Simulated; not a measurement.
# Nudged elastic band run: Zr4Si2SbO16, charge +1

Input file:

```yaml
crystal:
  lattice:
    - [6.5592, 0.0, 0.0]
    - [0.0, 6.5592, 0.0]
    - [0.0, 0.0, 5.9553]
  atoms:
    - { symbol: Zr, position: [0.0079835, 0.5019728, 0.2490514] }
    - { symbol: Zr, position: [0.002511, 0.0008567, -0.003033] }
    - { symbol: Si, position: [-0.0014283, -0.0038421, 0.4951407] }
    - { symbol: O, position: [0.5048538, 0.3082205, 0.8240881] }
    - { symbol: O, position: [0.6812102, -0.0029445, 0.0728625] }
    - { symbol: O, position: [0.0060231, 0.1884281, 0.3228658] }
    - { symbol: O, position: [0.3092914, -0.0120339, 0.0712491] }
    - { symbol: O, position: [0.4984608, 0.1779548, 0.4342165] }
    - { symbol: O, position: [0.1801203, 0.0003957, 0.6714937] }
    - { symbol: O, position: [0.5024552, 0.8172491, 0.4189243] }
    - { symbol: O, position: [0.3180372, 0.5022339, 0.1841215] }
    - { symbol: Zr, position: [0.5060571, -0.0056738, 0.7528154] }
    - { symbol: Zr, position: [0.4970329, 0.5006001, 0.5006753] }
    - { symbol: Sb, position: [0.499133, 0.4894945, 0.0004504] }
    - { symbol: Si, position: [-0.0005499, 0.4972383, 0.7501439] }
    - { symbol: O, position: [-0.0024156, 0.8196972, 0.3087821] }
    - { symbol: O, position: [0.1765749, 0.4976506, 0.5698412] }
    - { symbol: O, position: [0.4961944, 0.6864553, 0.8195653] }
    - { symbol: O, position: [0.8194914, 0.5000964, 0.562222] }
    - { symbol: O, position: [0.0035504, 0.6888793, 0.931045] }
    - { symbol: O, position: [0.6882284, 0.5020418, 0.182784] }
    - { symbol: O, position: [0.0010767, 0.3131616, 0.9210299] }
    - { symbol: O, position: [0.8222338, -0.0003262, 0.6741718] }
total_charge: 1
basis:
  ecutwfc: 420.0
kpoints:
  mp_grid: { grid: [2, 2, 2] }
hamiltonian:
  xc: pbe
  pseudopotentials: { kind: paw, paw: { folder: soft_1 } }
scf:
  occupations: { method: gaussian, width: 0.05 }
  lower_state_search: "off"
  max_iter: 59
neb:
  images: 3
  f_tol: 0.05
  max_iterations: 42
  order_check: false
  final_atoms:
    - { symbol: Zr, position: [0.0, 0.5, 0.25] }
    - { symbol: Zr, position: [0.0, 0.0, 0.0] }
    - { symbol: Si, position: [0.0, 0.0, 0.5] }
    - { symbol: O, position: [0.5, 0.3156, 0.821] }
    - { symbol: O, position: [0.6844, 0.0, 0.071] }
    - { symbol: O, position: [0.0, 0.1844, 0.321] }
    - { symbol: O, position: [0.3156, 0.0, 0.071] }
    - { symbol: O, position: [0.5, 0.1844, 0.429] }
    - { symbol: O, position: [0.1844, 0.0, 0.679] }
    - { symbol: O, position: [0.5, 0.8156, 0.429] }
    - { symbol: O, position: [0.3156, 0.5, 0.179] }
    - { symbol: Zr, position: [0.5, 0.0, 0.75] }
    - { symbol: Zr, position: [0.5, 0.5, 0.5] }
    - { symbol: Sb, position: [0.5, 1.0, 0.25] }
    - { symbol: Si, position: [0.0, 0.5, 0.75] }
    - { symbol: O, position: [0.0, 0.8156, 0.321] }
    - { symbol: O, position: [0.1844, 0.5, 0.571] }
    - { symbol: O, position: [0.5, 0.6844, 0.821] }
    - { symbol: O, position: [0.8156, 0.5, 0.571] }
    - { symbol: O, position: [0.0, 0.6844, 0.929] }
    - { symbol: O, position: [0.6844, 0.5, 0.179] }
    - { symbol: O, position: [0.0, 0.3156, 0.929] }
    - { symbol: O, position: [0.8156, 0.0, 0.679] }
```

Command:

```bash
$ dft run input.yaml --threads 2 --pin off --max-ram 5120MiB --backend cpu --events-out ev --progress --plain --runs-dir out
```

Output, in part (warnings, iteration lines):

```
WARN: NEB end point (image 0): max|allowed force component| = 1.275e1 eV/Å (the criterion of neb.relax_end_points is 1.000e-2). That is over neb.f_tol: it is no minimum, so the barrier can be far off. Relax it first
WARN: NEB end point (image 4): max|allowed force component| = 1.204e1 eV/Å (the criterion of neb.relax_end_points is 1.000e-2). That is over neb.f_tol: it is no minimum, so the barrier can be far off. Relax it first
NEB iter   1: max|band force component| = 3.178e1 eV/Å  barrier→ = 2.7955 eV  barrier← = 2.2564 eV  Δτ_max = 0.2000 Å  (65 SCF iters)
NEB iter   2: max|band force component| = 5.462e0 eV/Å  barrier→ = 0.5391 eV  barrier← = 0.0000 eV  Δτ_max = 0.1996 Å  (58 SCF iters)
NEB iter   3: max|band force component| = 1.802e0 eV/Å  barrier→ = 0.5391 eV  barrier← = 0.0000 eV  Δτ_max = 0.2000 Å  (45 SCF iters)
NEB iter   4: max|band force component| = 1.524e0 eV/Å  barrier→ = 0.5391 eV  barrier← = 0.0000 eV  Δτ_max = 0.2000 Å  (50 SCF iters)
NEB iter   5: max|band force component| = 1.739e0 eV/Å  barrier→ = 0.5391 eV  barrier← = 0.0000 eV  Δτ_max = 0.1011 Å  (56 SCF iters)
NEB iter   6: max|band force component| = 1.273e0 eV/Å  barrier→ = 0.5391 eV  barrier← = 0.0000 eV  Δτ_max = 0.1002 Å  (45 SCF iters)
NEB iter   7: max|band force component| = 2.306e0 eV/Å  barrier→ = 0.5391 eV  barrier← = 0.0000 eV  Δτ_max = 0.1001 Å  (47 SCF iters)
NEB iter   8: max|band force component| = 2.729e0 eV/Å  barrier→ = 0.5391 eV  barrier← = 0.0000 eV  Δτ_max = 0.2000 Å  (43 SCF iters)
NEB iter   9: max|band force component| = 2.757e0 eV/Å  barrier→ = 0.5391 eV  barrier← = 0.0000 eV  Δτ_max = 0.2000 Å  (41 SCF iters)
NEB iter  10: max|band force component| = 1.979e0 eV/Å  barrier→ = 0.5391 eV  barrier← = 0.0000 eV  Δτ_max = 0.2000 Å  (39 SCF iters)
NEB iter  11: max|band force component| = 1.247e0 eV/Å  barrier→ = 0.5391 eV  barrier← = 0.0000 eV  Δτ_max = 0.2000 Å  (37 SCF iters)
NEB iter  12: max|band force component| = 1.686e0 eV/Å  barrier→ = 0.5391 eV  barrier← = 0.0000 eV  Δτ_max = 0.1028 Å  (35 SCF iters)
NEB iter  13: max|band force component| = 1.486e0 eV/Å  barrier→ = 0.5391 eV  barrier← = 0.0000 eV  Δτ_max = 0.2000 Å  (32 SCF iters)
NEB iter  14: max|band force component| = 1.319e0 eV/Å  barrier→ = 0.5391 eV  barrier← = 0.0000 eV  Δτ_max = 0.2000 Å  (34 SCF iters)
NEB iter  15: max|band force component| = 9.458e-1 eV/Å  barrier→ = 0.5391 eV  barrier← = 0.0000 eV  Δτ_max = 0.1946 Å  (33 SCF iters)
NEB iter  16: max|band force component| = 1.342e0 eV/Å  barrier→ = 0.5391 eV  barrier← = 0.0000 eV  Δτ_max = 0.1904 Å  (32 SCF iters)
NEB iter  17: max|band force component| = 1.428e0 eV/Å  barrier→ = 0.5391 eV  barrier← = 0.0000 eV  Δτ_max = 0.1872 Å  (37 SCF iters)
NEB iter  18: max|band force component| = 1.551e0 eV/Å  barrier→ = 0.5391 eV  barrier← = 0.0000 eV  Δτ_max = 0.0975 Å  (38 SCF iters)
NEB iter  19: max|band force component| = 1.692e0 eV/Å  barrier→ = 0.5391 eV  barrier← = 0.0000 eV  Δτ_max = 0.0503 Å  (34 SCF iters)
NEB iter  20: max|band force component| = 1.043e0 eV/Å  barrier→ = 0.5391 eV  barrier← = 0.0000 eV  Δτ_max = 0.0980 Å  (34 SCF iters)
NEB iter  21: max|band force component| = 7.236e-1 eV/Å  barrier→ = 0.5391 eV  barrier← = 0.0000 eV  Δτ_max = 0.1948 Å  (36 SCF iters)
NEB iter  22: max|band force component| = 9.444e-1 eV/Å  barrier→ = 0.5391 eV  barrier← = 0.0000 eV  Δτ_max = 0.0985 Å  (33 SCF iters)
NEB iter  23: max|band force component| = 6.202e-1 eV/Å  barrier→ = 0.5391 eV  barrier← = 0.0000 eV  Δτ_max = 0.0998 Å  (35 SCF iters)
NEB iter  24: max|band force component| = 5.070e-1 eV/Å  barrier→ = 0.5391 eV  barrier← = 0.0000 eV  Δτ_max = 0.0980 Å  (36 SCF iters)
NEB iter  25: max|band force component| = 7.984e-1 eV/Å  barrier→ = 0.5391 eV  barrier← = 0.0000 eV  Δτ_max = 0.0499 Å  (34 SCF iters)
NEB iter  26: max|band force component| = 7.131e-1 eV/Å  barrier→ = 0.5391 eV  barrier← = 0.0000 eV  Δτ_max = 0.0510 Å  (33 SCF iters)
NEB iter  27: max|band force component| = 7.583e-1 eV/Å  barrier→ = 0.5391 eV  barrier← = 0.0000 eV  Δτ_max = 0.0502 Å  (31 SCF iters)
NEB iter  28: max|band force component| = 7.143e-1 eV/Å  barrier→ = 0.5391 eV  barrier← = 0.0000 eV  Δτ_max = 0.0501 Å  (31 SCF iters)
NEB iter  29: max|band force component| = 6.108e-1 eV/Å  barrier→ = 0.5391 eV  barrier← = 0.0000 eV  Δτ_max = 0.0502 Å  (26 SCF iters)
NEB iter  30: max|band force component| = 1.268e0 eV/Å  barrier→ = -9.4501 eV  barrier← = -9.9892 eV  CI = image 3  Δτ_max = 0.1024 Å  (32 SCF iters)
NEB iter  31: max|band force component| = 7.635e-1 eV/Å  barrier→ = -9.5135 eV  barrier← = -10.0526 eV  CI = image 2  Δτ_max = 0.1004 Å  (33 SCF iters)
NEB iter  32: max|band force component| = 1.218e0 eV/Å  barrier→ = -9.4260 eV  barrier← = -9.9651 eV  CI = image 3  Δτ_max = 0.1019 Å  (38 SCF iters)
NEB iter  33: max|band force component| = 5.487e-1 eV/Å  barrier→ = -9.5170 eV  barrier← = -10.0562 eV  CI = image 2  Δτ_max = 0.1953 Å  (36 SCF iters)
NEB iter  34: max|band force component| = 9.547e-1 eV/Å  barrier→ = -9.3871 eV  barrier← = -9.9263 eV  CI = image 3  Δτ_max = 0.2000 Å  (37 SCF iters)
NEB iter  35: max|band force component| = 9.931e-1 eV/Å  barrier→ = -9.5046 eV  barrier← = -10.0437 eV  CI = image 1  Δτ_max = 0.1907 Å  (37 SCF iters)
NEB iter  36: max|band force component| = 2.292e0 eV/Å  barrier→ = -9.3510 eV  barrier← = -9.8902 eV  CI = image 1  Δτ_max = 0.1009 Å  (37 SCF iters)
NEB iter  37: max|band force component| = 2.022e0 eV/Å  barrier→ = -9.3800 eV  barrier← = -9.9191 eV  CI = image 1  Δτ_max = 0.0984 Å  (32 SCF iters)
NEB iter  38: max|band force component| = 2.171e0 eV/Å  barrier→ = -9.3848 eV  barrier← = -9.9239 eV  CI = image 1  Δτ_max = 0.2000 Å  (32 SCF iters)
NEB iter  39: max|band force component| = 1.645e0 eV/Å  barrier→ = -9.5143 eV  barrier← = -10.0534 eV  CI = image 2  Δτ_max = 0.2000 Å  (35 SCF iters)
NEB iter  40: max|band force component| = 8.219e-1 eV/Å  barrier→ = -9.4465 eV  barrier← = -9.9856 eV  CI = image 2  Δτ_max = 0.2000 Å  (38 SCF iters)
NEB iter  41: max|band force component| = 1.211e0 eV/Å  barrier→ = -8.9448 eV  barrier← = -9.4839 eV  CI = image 2  Δτ_max = 0.2000 Å  (42 SCF iters)
NEB iter  42: max|band force component| = 2.055e0 eV/Å  barrier→ = -7.5422 eV  barrier← = -8.0813 eV  CI = image 2  Δτ_max = 0.2000 Å  (45 SCF iters)
Error: NEB band did not converge after 42 iterations: max|band force component| = 2.05e0 eV/Å (threshold 5.0e-2); raise `neb.max_iterations` in a new run, which can start from the last band evaluated (`neb.initial_path`, with `crystal.atoms` and `neb.final_atoms` set to its first and last images), …
```

It did not converge within its limit. The band didn't meet its force threshold, so its energies are provisional: the largest band force was still 2.05 eV/Å, and over the last iterations the top stayed at 0.54 eV. Neighbouring images lie up to 4.5 Å apart, so the band is torn or far too coarse. The end points aren't both relaxed to the band's threshold either. Inner images lie below an end point, which means an intermediate or an end that isn't the lowest structure nearby. Limits of this set-up: coarse k mesh, no spin, though dangling bonds at a vacancy may carry it, a small cell, in which the defect meets its images, charged cell in a uniform background, uncorrected.

Final band (atoms are numbered from 1 in the order of the input):

| image | path coordinate (Å) | energy (eV) | Zr1–Sb14 (Å) | O4–Sb14 (Å) | O11–Sb14 (Å) |
| --- | --- | --- | --- | --- | --- |
| 0 | 0.00 | 0.00 | 3.55 | 1.59 | 1.62 |
| 1 | 4.03 | -8.44 | 3.62 | 2.07 | 1.91 |
| 2 | 8.58 | -7.54 | 3.79 | 4.06 | 2.05 |
| 3 | 11.47 | -10.31 | 3.91 | 3.91 | 2.21 |
| 4 | 14.48 | 0.54 | 4.64 | 3.29 | 3.52 |

Time of the run: 22 min on 2 threads of Arm Neoverse V2, with other jobs on the host, peak memory 1 GiB.
